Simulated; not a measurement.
# MgGeP2: the cost of one run

Program: an electronic-structure code. PAW datasets, plane waves. The structure was generated, not taken from experiment, and needn't be the ground state; spin polarisation is off.

### Step 1. The cell

The unstrained cell was relaxed with r2SCAN; in each strained cell the atoms were relaxed again with r2SCAN. Names of k-points are those of the unstrained zone, where strain can split equivalent points. First state: -1.0 % equal strain in all directions.

The symmetry is R3m (No. 160, trigonal); a = 3.932 Å, c = 19.626 Å in the conventional setting, 21.90 Å³ an atom. Near Mg stand 4 P at 2.41–2.58 Å; near Ge stand 4 P at 2.21–2.46 Å; near P stand 1 Ge at 2.21 Å and 3 Mg at 2.41 Å; near P stand 3 Ge at 2.46 Å and 1 Mg at 2.58 Å.

Structure file:

```
CELL_PARAMETERS angstrom
1.96613 1.13515 6.54215
-1.96613 1.13515 6.54215
0.00000 -2.27029 6.54215
ATOMIC_POSITIONS crystal
Mg 0.00528 0.00528 0.00528
Ge 0.49177 0.49177 0.49177
P 0.37922 0.37922 0.37922
P 0.87374 0.87374 0.87374
```


### Step 2. -1.0 % equal strain in all directions: PBE

The input, input.yaml:

```yaml
crystal:
  lattice:
    - [1.9661316438, 1.1351466337, 6.5421477538]
    - [-1.9661316438, 1.1351466337, 6.5421477538]
    - [0.0, -2.2702932678, 6.5421477537]
  atoms:
    - { symbol: Mg, position: [1.0052751023, 0.0052751023, 0.0052751023] }
    - { symbol: Ge, position: [0.4917662315, 0.4917662315, 0.4917662315] }
    - { symbol: P, position: [0.3792179074, 0.3792179074, 0.3792179074] }
    - { symbol: P, position: [0.8737407589, 0.8737407589, 0.8737407589] }
kpoints:
  mp_grid: { grid: [8, 8, 8] }
  band_path:
    path:
      - [0.0, 0.0, 0.0]
      - [-0.5, -0.5, -0.5]
      - [-0.5, -0.1867378037, -0.8132621963]
      - [-0.1867378037, 0.1867378037, -0.5]
      - [0.0, 0.0, -0.5]
      - [0.0, 0.3433689018, -0.3433689018]
      - [-0.3433689018, 0.0, -0.6566310982]
      - [-0.5, 0.0, -0.5]
      - [0.494792, 0.494792, -0.5]
    npoints: 1
hamiltonian:
  xc: pbe
scf:
  occupations: { method: fermi_dirac, width: 0.02 }
  n_extra_bands: 5
output:
  forces: true
  stress: true
  eigenvalues: true
```

On the command line:

```bash
> dft run input.yaml --threads 2 --pin off --max-ram 2211MiB --backend cpu --events-out ev --progress --plain --runs-dir out
```

**Question.** How long does this run take on 2 threads of Arm Neoverse N1, shared host, and how much memory does it need?

About 14 s, with a peak of 0.39 GiB.
